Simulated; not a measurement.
# Mg3CdS4: further runs on a relaxed guess, part 3 of 3

Aim: for this structure of Mg3CdS4, locate the band edges and the effective masses and repeat the electronic structure at other levels of theory.

DFT PBE, scalar-relativistic, plane waves, PAW.

### 5 Variant: xc_grid 1, xc pbe, accuracy high

The input, input.yaml:

```yaml
crystal:
  lattice:
    - [3.75228, 0.0, 0.0]
    - [0.0, 3.75228, 0.0]
    - [0.0, 0.0, 10.6323821]
  atoms:
    - { symbol: Mg, position: [0.0, 0.0, 0.745608] }
    - { symbol: Mg, position: [0.0, 0.0, 0.254392] }
    - { symbol: Mg, position: [0.5, 0.5, 0.5] }
    - { symbol: Cd, position: [0.5, 0.5, 0.0] }
    - { symbol: S, position: [0.0, 0.0, 0.0] }
    - { symbol: S, position: [0.5, 0.5, 0.256839] }
    - { symbol: S, position: [0.0, 0.0, 0.5] }
    - { symbol: S, position: [0.5, 0.5, 0.743161] }
basis:
  ecutwfc: 500
  xc_grid: 1
kpoints:
  mp_grid: { grid: [8, 8, 4] }
hamiltonian:
  xc: pbe
scf:
  occupations: { method: gaussian, width: 0.02 }
output:
  forces: true
  eigenvalues: true
  stress: true
accuracy: high
```

On the command line:

```sh
> dft run input.yaml --threads 4 --pin off --max-ram 8192MiB --backend cpu --events-out ev --progress --plain --runs-dir out
```

Standard output, shortened:

```text
Warning: RAYON_NUM_THREADS=4 ignored (pool sized by the plan → 4); use --threads N
[...]
Pseudopotentials: kind: paw
Pseudopotential: Mg, paw, valence charge 10, recommended cutoff 420 eV (normal), Mg.paw
Pseudopotential: Cd, paw, valence charge 20, recommended cutoff 420 eV (normal), Cd.paw
Pseudopotential: S, paw, valence charge 6, recommended cutoff 420 eV (normal), S.paw
Functional definition: PBE
[...]
Crystal: 8 atoms, lattice volume = 149.700 Å³
[...]
  atom   5  S      0.00000000     0.00000000     0.00000000
  atom   6  S      0.00000000     0.00000000    -0.00147788
  atom   7  S     -0.00000000     0.00000000     0.00000000
  atom   8  S      0.00000000     0.00000000     0.00147788
[...]
--- Stress (GPa, compression-positive) ---
        0.002571       0.000000       0.000000
        0.000000       0.002571       0.000000
        0.000000       0.000000       0.002082
  P = ⅓ Tr σ = 0.0024 GPa (0.024 kbar)
--- Band table (eV; the first three rows and the last of 45) ---
[...]
```

It took 4.6 s on 4 threads of Arm Neoverse V2, shared host; peak memory 0.68 GiB.

```tsv
run	ending	energy change	pressure (GPa)	gap (eV)	force (eV/Å)	cycles	time
step 4	converged	-	-1.3	1.56	0.03	7	49 s
variant	converged	not comparable	0.0	1.05	0.00	9	4.6 s
```

A change of functional puts the total energy on another scale; the pressure goes from -1.3 to 0.0 GPa, the gap on the mesh goes from 1.56 to 1.05 eV and the largest force goes from 0.03 to 0.00 eV/Å. The numerical grids and accuracy level changed too.

### 6 Seeking the band edges over the whole zone (r2SCAN)

The input, input.yaml:

```yaml
crystal:
  lattice:
    - [3.75228, 0.0, 0.0]
    - [0.0, 3.75228, 0.0]
    - [0.0, 0.0, 10.6323821]
  atoms:
    - { symbol: Mg, position: [0.0, 0.0, 0.745608] }
    - { symbol: Mg, position: [0.0, 0.0, 0.254392] }
    - { symbol: Mg, position: [0.5, 0.5, 0.5] }
    - { symbol: Cd, position: [0.5, 0.5, 0.0] }
    - { symbol: S, position: [0.0, 0.0, 0.0] }
    - { symbol: S, position: [0.5, 0.5, 0.256839] }
    - { symbol: S, position: [0.0, 0.0, 0.5] }
    - { symbol: S, position: [0.5, 0.5, 0.743161] }
basis:
  ecutwfc: 500
kpoints:
  mp_grid: { grid: [8, 8, 4] }
  band_path: { path: [VBM, CBM], npoints: 2 }
hamiltonian:
  xc: r2scan
scf:
  occupations: { method: gaussian, width: 0.02 }
output:
  forces: false
  stress: false
  eigenvalues: true
checkpoint:
  read: start.run
  write: ck
  compress: false
  write_wavefunctions: false
  write_every: 100000
```

On the command line:

```sh
> dft run input.yaml --threads 4 --pin off --max-ram 8192MiB --backend cpu --events-out ev --progress --plain --runs-dir out
```

Standard output, shortened:

```text
Warning: RAYON_NUM_THREADS=4 ignored (pool sized by the plan → 4); use --threads N
[...]
[... 5 set-up lines as earlier in the session ...]
[...]
Crystal: 8 atoms, lattice volume = 149.700 Å³
[...]
NSCF: frozen V_eff on 40 k-points
NSCF: frozen V_eff on 40 k-points
NSCF: frozen V_eff on 40 k-points
NSCF: frozen V_eff on 40 k-points
NSCF: frozen V_eff on 34 k-points
NSCF: frozen V_eff on 18 k-points
NSCF: frozen V_eff on 12 k-points
NSCF: frozen V_eff on 12 k-points
NSCF: frozen V_eff on 12 k-points
NSCF: frozen V_eff on 12 k-points
NSCF: frozen V_eff on 3 k-points
SCF converged after 2 iterations
Free energy (F): -17682.027716 eV
[...]
E sigma→0 (E₀):  -17682.027716 eV
Fermi energy:    7.978582 eV
[...]
--- Band table (eV; the first three rows and the last of 45) ---
[...]
```

Run time: 19 s. Hardware: 4 threads of Arm Neoverse V2, shared host; peak memory 0.88 GiB.

### 7 Eigenvalues a small step from each edge (r2SCAN)

input.yaml, as its differences from that of step 6:

```diff
@@ -18,3 +18,2 @@
   mp_grid: { grid: [8, 8, 4] }
-  band_path: { path: [VBM, CBM], npoints: 2 }
 hamiltonian:
@@ -27,2 +26,35 @@
   eigenvalues: true
+  eigenstates:
+    kpoints:
+      - [0.0, 0.5, 0.0]
+      - [0.011943878, 0.5, 0.0]
+      - [-0.011943878, 0.5, 0.0]
+      - [0.0, 0.511943878, 0.0]
+      - [0.0, 0.488056122, 0.0]
+      - [0.0, 0.5, 0.033843923]
+      - [0.0, 0.5, -0.033843923]
+      - [0.008445597, 0.508445597, 0.0]
+      - [-0.008445597, 0.491554403, 0.0]
+      - [0.008445597, 0.5, 0.023931268]
+      - [-0.008445597, 0.5, -0.023931268]
+      - [0.0, 0.508445597, 0.023931268]
+      - [0.0, 0.491554403, -0.023931268]
+      - [0.006895801, 0.506895801, 0.019539798]
+      - [-0.006895801, 0.493104199, -0.019539798]
+      - [0.5, 0.5, 0.0]
+      - [0.511943878, 0.5, 0.0]
+      - [0.488056122, 0.5, 0.0]
+      - [0.5, 0.511943878, 0.0]
+      - [0.5, 0.488056122, 0.0]
+      - [0.5, 0.5, 0.033843923]
+      - [0.5, 0.5, -0.033843923]
+      - [0.508445597, 0.508445597, 0.0]
+      - [0.491554403, 0.491554403, 0.0]
+      - [0.508445597, 0.5, 0.023931268]
+      - [0.491554403, 0.5, -0.023931268]
+      - [0.5, 0.508445597, 0.023931268]
+      - [0.5, 0.491554403, -0.023931268]
+      - [0.506895801, 0.506895801, 0.019539798]
+      - [0.493104199, 0.493104199, -0.019539798]
+    e_range: [-3.055897, 3.055897]
 checkpoint:
```

On the command line:

```sh
> dft run input.yaml --threads 4 --pin off --max-ram 8192MiB --backend cpu --events-out ev --progress --plain --runs-dir out
```

Standard output, shortened:

```text
[...]
NSCF: frozen V_eff on 30 k-points
SCF converged after 2 iterations
Free energy (F): -17682.027716 eV
[...]
E sigma→0 (E₀):  -17682.027716 eV
Fermi energy:    7.978582 eV
[...]
--- Band table (eV; the first three rows and the last of 45) ---
[...]
```

Run time: 8.5 s. Hardware: 4 threads of Arm Neoverse V2, shared host; peak memory 0.88 GiB.

The search puts the valence top at k = (0.000, 0.500, 0.000) and the conduction bottom at (0.500, 0.500, 0.000), 1.56 eV apart.

Curvature masses (electron masses; step 0.02 1/Å; n/a where the band is flat or the point is no extremum):

```tsv
carrier	band	x	y	z	[110]	[101]	[011]	[111]
hole	37	0.20	0.62	n/a	0.30	0.39	1.25	0.45
electron	38	0.35	0.35	0.30	0.35	0.32	0.32	0.33
```

### 8 Comparison of the levels of theory

```tsv
level	gap (eV)	pressure (GPa)	CPU time	against the first
PBE	1.05	0.0	2.1 min	× 1
r2SCAN	1.56	-1.3	3.2 min	× 1.6
```

All at the geometry relaxed with the first.

### 9 Summary of results

What follows sums up all 3 parts.

| quantity | value |
| --- | --- |
| gap over the zone | 1.05 eV, indirect |
| valence top, conduction bottom (fractional k) | (0.000, 0.500, 0.000), (0.500, 0.500, 0.000) |
| hole masses | 0.19 to 1.24 m0 along the directions sampled, bands without a fitted extremum left out |
| electron masses | 0.27 to 0.34 m0 along the directions sampled |
| gap (r2SCAN) | 1.56 eV, indirect on the path |
| Bader charges (r2SCAN) | Mg +1.71, Cd +1.03, S -1.71 to -1.24 e |
| gap over the zone (r2SCAN) | 1.56 eV, indirect |
| valence top, conduction bottom (fractional k) (r2SCAN) | (0.000, 0.500, 0.000), (0.500, 0.500, 0.000) |
| hole masses (r2SCAN) | 0.20 to 1.25 m0 along the directions sampled, bands without a fitted extremum left out |
| electron masses (r2SCAN) | 0.30 to 0.35 m0 along the directions sampled |

In words: Electron masses come out at 0.27 to 0.34 and hole masses at 0.19 to 1.24 m0. These cover the sampled directions only, and leave out those where a band is flat or has no extremum. The gap runs from 1.05 eV with PBE to 1.56 eV with r2SCAN. At this fixed cell r2SCAN gives -1.3 GPa, so it would relax to a smaller volume.
